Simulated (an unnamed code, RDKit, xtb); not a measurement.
# C6H9ClS: ranking a sample of isomers, part 2 of 2

Which of a sample of isomers of C6H9ClS is the most stable in the gas at 298.15 K, and what are its properties? The sample is small against all isomers, and the most stable one of this formula need not be in it.

xtb, the unnamed code and PySCF; isolated molecules. Earlier steps stand in the parts before.

## 9. Last filter: a higher level

Single points at CCSD(T)/def2-SVP + MP2/def2-TZVPP - MP2/def2-SVP on the refined geometries decide the order.

c538a, CCSD(T)/def2-SVP:

input.yaml reads:

```yaml
crystal:
  periodic: [false, false, false]
  atoms:
    - symbol: C
      position_ang: [2.433550, 0.749877, -0.083046]
    - symbol: C
      position_ang: [0.965035, 0.477605, 0.147410]
    - symbol: C
      position_ang: [0.518350, 0.299938, 1.600495]
    - symbol: C
      position_ang: [-0.879627, -0.326895, 1.502018]
    - symbol: C
      position_ang: [-0.773653, -1.265263, 0.285165]
    - symbol: C
      position_ang: [0.376631, -0.746149, -0.558329]
    - symbol: Cl
      position_ang: [-0.007277, 1.893774, -0.568053]
    - symbol: S
      position_ang: [0.934747, -1.403230, -1.933682]
    - symbol: H
      position_ang: [2.730447, 1.687704, 0.407480]
    - symbol: H
      position_ang: [3.029092, -0.077107, 0.335636]
    - symbol: H
      position_ang: [2.645583, 0.813748, -1.158506]
    - symbol: H
      position_ang: [1.222414, -0.406388, 2.076511]
    - symbol: H
      position_ang: [0.553794, 1.242362, 2.164582]
    - symbol: H
      position_ang: [-1.621959, 0.461644, 1.311887]
    - symbol: H
      position_ang: [-1.174740, -0.852634, 2.421311]
    - symbol: H
      position_ang: [-0.525211, -2.297972, 0.584927]
    - symbol: H
      position_ang: [-1.694376, -1.336688, -0.313607]
basis:
  gaussian: {orbitals: def2-SVP}
correlation: {method: ccsd_t, frozen_orbitals: {Cl: 5, S: 5, C: 1, H: 0}}
```

On the command line:

```console
$ dft run input.yaml --threads 4 --pin off --max-ram 7830MiB --events-out events.jsonl --progress --plain --runs-dir runs
```

Output, shortened:

```text
Warning: RAYON_NUM_THREADS=4 ignored (pool sized by the plan → 4); use --threads N
Functional definition: HF
  name "HF"
[...]
1664 factors; integrals over basis functions are off by at most 1.5e-3 eV
[...]
mean field -29633.86927876 eV, -1089.0246094363 hartree, gradient 2.7e-6 eV, S^2 0.000000; 0 other end points of the search recorded, 0 dependent functions left out; unrestricted orbitals would lower it
16 core orbitals not correlated: weight in the atoms' cores, before any rotation towards them, 1.000 or more for the frozen orbitals, at most 0.000 for the correlated occupied ones
reference -29633.86927876 eV, -1089.0246094363 hartree; 23, 23 occupied and 126, 126 virtual orbitals, 1664 factors
second order -29.90387495 eV of doubles, -0.00000000 eV of singles
cycle   1  -30.96761252 eV  change    -1.1e0 eV  update   1.3e-1
[...]
cycle   9  -31.99897765 eV  change   -5.0e-5 eV  update   4.2e-5
perturbative correction -1.17585364 eV, -0.0432118244 hartree
Total energy: -29667.04411005 eV, -1090.2437619995 hartree
```

Wall time 54 s (4 threads of Arm Neoverse V2, shared host); peak memory 1.8 GiB.

## 10. c538a at MP2/def2-TZVPP

input.yaml: that of step 9 with these lines changed.

```diff
@@ -38,3 +38,6 @@
 basis:
-  gaussian: {orbitals: def2-SVP}
-correlation: {method: ccsd_t, frozen_orbitals: {Cl: 5, S: 5, C: 1, H: 0}}
+  gaussian:
+    orbitals: def2-TZVPP
+correlation:
+  method: mp2
+  frozen_orbitals: {Cl: 5, S: 5, C: 1, H: 0}
```

On the command line:

```console
$ dft run input.yaml --threads 4 --pin off --max-ram 7830MiB --events-out events.jsonl --progress --plain --runs-dir runs
```

Output:

```text
Warning: RAYON_NUM_THREADS=4 ignored (pool sized by the plan → 4); use --threads N
[... 2 set-up lines as earlier in the session ...]
  exchange = exact_x
  correlation = 0
2338 factors; integrals over basis functions are off by at most 9.6e-4 eV
mean field evaluation 1: about -29643.5584 eV, gradient 3.9e1 eV
mean field evaluation 2: about -29643.9997 eV, gradient 3.9e1 eV
mean field evaluation 4: about -29648.6176 eV, gradient 4.9e0 eV
mean field evaluation 8: about -29648.7096 eV, gradient 5.3e-1 eV
mean field evaluation 16: about -29648.7106 eV, gradient 2.5e-6 eV
mean field -29648.71064654 eV, -1089.5700196424 hartree, gradient 2.5e-6 eV, S^2 0.000000; 0 other end points of the search recorded, 0 dependent functions left out; unrestricted orbitals would lower it
16 core orbitals not correlated: weight in the atoms' cores, before any rotation towards them, 1.000 or more for the frozen orbitals, at most 0.000 for the correlated occupied ones
reference -29648.71064654 eV, -1089.5700196424 hartree; 23, 23 occupied and 357, 357 virtual orbitals, 2338 factors
second order -37.37445450 eV of doubles, -0.00000000 eV of singles
Total energy: -29686.08510104 eV, -1090.9435055120 hartree
```

Wall time 16 s (4 threads of Arm Neoverse V2, shared host); peak memory 1.9 GiB.

## 11. c627a at CCSD(T)/def2-SVP

input.yaml reads:

```yaml
crystal:
  periodic: [false, false, false]
  atoms:
    - {symbol: C, position_ang: [2.524447, 0.167646, 0.875651]}
    - {symbol: C, position_ang: [1.326304, -0.770257, 0.804200]}
    - {symbol: C, position_ang: [0.700638, -1.175130, 2.151387]}
    - {symbol: C, position_ang: [-0.094990, -2.440599, 1.831327]}
    - {symbol: C, position_ang: [0.798717, -3.179231, 0.833560]}
    - {symbol: C, position_ang: [1.573161, -2.099328, 0.100410]}
    - {symbol: Cl, position_ang: [-1.681802, -2.000299, 1.042950]}
    - {symbol: S, position_ang: [2.515261, -2.340692, -1.201177]}
    - {symbol: H, position_ang: [3.333659, -0.278347, 1.476484]}
    - {symbol: H, position_ang: [2.242223, 1.128087, 1.333538]}
    - {symbol: H, position_ang: [2.920988, 0.358170, -0.131691]}
    - {symbol: H, position_ang: [0.529326, -0.287707, 0.206086]}
    - {symbol: H, position_ang: [0.086469, -0.387354, 2.608240]}
    - {symbol: H, position_ang: [1.499238, -1.441148, 2.867390]}
    - {symbol: H, position_ang: [-0.364729, -3.035425, 2.711680]}
    - {symbol: H, position_ang: [1.530083, -3.792685, 1.391807]}
    - {symbol: H, position_ang: [0.264315, -3.856497, 0.154525]}
basis:
  gaussian: {orbitals: def2-SVP}
correlation: {method: ccsd_t, frozen_orbitals: {Cl: 5, S: 5, C: 1, H: 0}}
```

On the command line:

```console
$ dft run input.yaml --threads 4 --pin off --max-ram 7830MiB --events-out events.jsonl --progress --plain --runs-dir runs
```

Output, shortened:

```text
Warning: RAYON_NUM_THREADS=4 ignored (pool sized by the plan → 4); use --threads N
[... 2 set-up lines as earlier in the session ...]
[...]
1666 factors; integrals over basis functions are off by at most 1.3e-3 eV
[...]
mean field -29633.94162511 eV, -1089.0272681159 hartree, gradient 2.8e-6 eV, S^2 0.000000; 0 other end points of the search recorded, 0 dependent functions left out; unrestricted orbitals would lower it
16 core orbitals not correlated: weight in the atoms' cores, before any rotation towards them, 1.000 or more for the frozen orbitals, at most 0.000 for the correlated occupied ones
reference -29633.94162511 eV, -1089.0272681159 hartree; 23, 23 occupied and 126, 126 virtual orbitals, 1666 factors
second order -29.76323465 eV of doubles, -0.00000000 eV of singles
cycle   1  -30.88838200 eV  change    -1.1e0 eV  update   1.3e-1
[...]
cycle  10  -31.90419778 eV  change    3.1e-5 eV  update   3.8e-5
perturbative correction -1.15477551 eV, -0.0424372174 hartree
Total energy: -29667.00059840 eV, -1090.2421629761 hartree
```

Run time: 56 s. Hardware: 4 threads of Arm Neoverse V2, shared host; peak memory 1.8 GiB.

For c538a, c627a, c029a, c772b the log finds that unrestricted Hartree-Fock orbitals lie lower, a sign to watch the closed-shell reference there.

## 12. The ranking

Energies in kcal/mol from c538a; G adds the thermal terms to the CCSD(T)/def2-SVP + MP2/def2-TZVPP - MP2/def2-SVP energy. The columns left of the relaxed level are at the tight-binding geometries.

| label | SMILES | spin | GFN2-xTB | HF/STO-3G | r2SCAN-D4/def2-SVP | B3LYP-D3(BJ)/def2-SVP | HF/def2-SVP | MP2/def2-SVP | CCSD(T)/def2-SVP + MP2/def2-TZVPP - MP2/def2-SVP | G | share at equilibrium | T1 |
| --- | --- | --- | --- | --- | --- | --- | --- | --- | --- | --- | --- | --- |
| c538a | C[C@]1(Cl)CCCC1=S | singlet | 0.0 | 0.0 | 0.0 | 0.0 | 0.0 | 0.0 | 0.0 | 0.0 | 56.9 % | 0.013 |
| c627a | C[C@@H]1C[C@@H](Cl)CC1=S | singlet | 1.3 | 0.6 | 0.7 | 0.5 | -1.7 | 1.6 | 0.3 | 0.2 | 42.7 % | 0.013 |
| c029a | C[C@@H]1CCC(=S)[C@H]1Cl | singlet | 2.8 | 1.7 | 4.3 | 3.9 | 2.9 | 4.1 | 2.9 | 3.1 | 0.3 % | 0.013 |
| c772b | S[C@@H]1CC/C(=C/Cl)C1 | singlet | 6.4 | 4.9 | 9.5 | 8.4 | 5.2 | 11.6 | 7.7 | 5.3 | < 0.1 % | 0.010 |

Lowest found: c538a, `C[C@]1(Cl)CCCC1=S`, a singlet. Some bond lengths: C1–C2 1.511 Å, C2–C3 1.531 Å, C3–C4 1.535 Å, C4–C5 1.540 Å, C2–C6 1.530 Å, C5–C6 1.518 Å, C2–Cl7 1.861 Å, C6–S8 1.623 Å, C1–H9 1.099 Å, C1–H10 1.102 Å, C1–H11 1.098 Å, C3–H12 1.105 Å, C3–H13 1.099 Å, C4–H14 1.100 Å, C4–H15 1.099 Å, C5–H16 1.104 Å. Some angles: C1–C2–C3 116.7°, C1–C2–C6 116.6°, C1–C2–Cl7 108.2°, C3–C2–C6 103.5°, C3–C2–Cl7 107.5°, C6–C2–Cl7 103.3°, C2–C3–C4 104.6°, C3–C4–C5 103.7°, C4–C5–C6 106.4°, C2–C6–C5 108.0°.

```xyz
17

C     2.4335    0.7499   -0.0830
C     0.9650    0.4776    0.1474
C     0.5183    0.2999    1.6005
C    -0.8796   -0.3269    1.5020
C    -0.7737   -1.2653    0.2852
C     0.3766   -0.7461   -0.5583
Cl   -0.0073    1.8938   -0.5681
S     0.9347   -1.4032   -1.9337
H     2.7304    1.6877    0.4075
H     3.0291   -0.0771    0.3356
H     2.6456    0.8137   -1.1585
H     1.2224   -0.4064    2.0765
H     0.5538    1.2424    2.1646
H    -1.6220    0.4616    1.3119
H    -1.1747   -0.8526    2.4213
H    -0.5252   -2.2980    0.5849
H    -1.6944   -1.3367   -0.3136
```

## 13. Results

What follows sums up all 2 parts.

```
                                 quantity                                                                     value
                   lowest structure found                                                C[C@]1(Cl)CCCC1=S, singlet
                            next finalist               C[C@@H]1C[C@@H](Cl)CC1=S, singlet, 0.2 kcal/mol higher in G
share at equilibrium, among the finalists                                                                    56.9 %
                                   funnel  33 starts, 33 minima at GFN2-xTB, 16 screening runs, 5 relaxed, 4 ranked
```

What this shows: `C[C@]1(Cl)CCCC1=S` comes out lowest. Its margin of 0.2 kcal/mol is inside the likely error of CCSD(T)/def2-SVP + MP2/def2-TZVPP - MP2/def2-SVP with harmonic terms (about 1.5 kcal/mol), so the order of the first two is not settled. GFN2-xTB, HF/STO-3G, r2SCAN-D4/def2-SVP, B3LYP-D3(BJ)/def2-SVP and MP2/def2-SVP already put its bonding pattern lowest among the structures in one piece; HF/def2-SVP favours the singlet C[C@@H]1C[C@@H](Cl)CC1=S. Lowest found is not proven lowest: the search is finite, and each finalist counts with one conformer. Only 14 drawn patterns were tried, so whole families of isomers are missing, and the result ranks this sample alone.
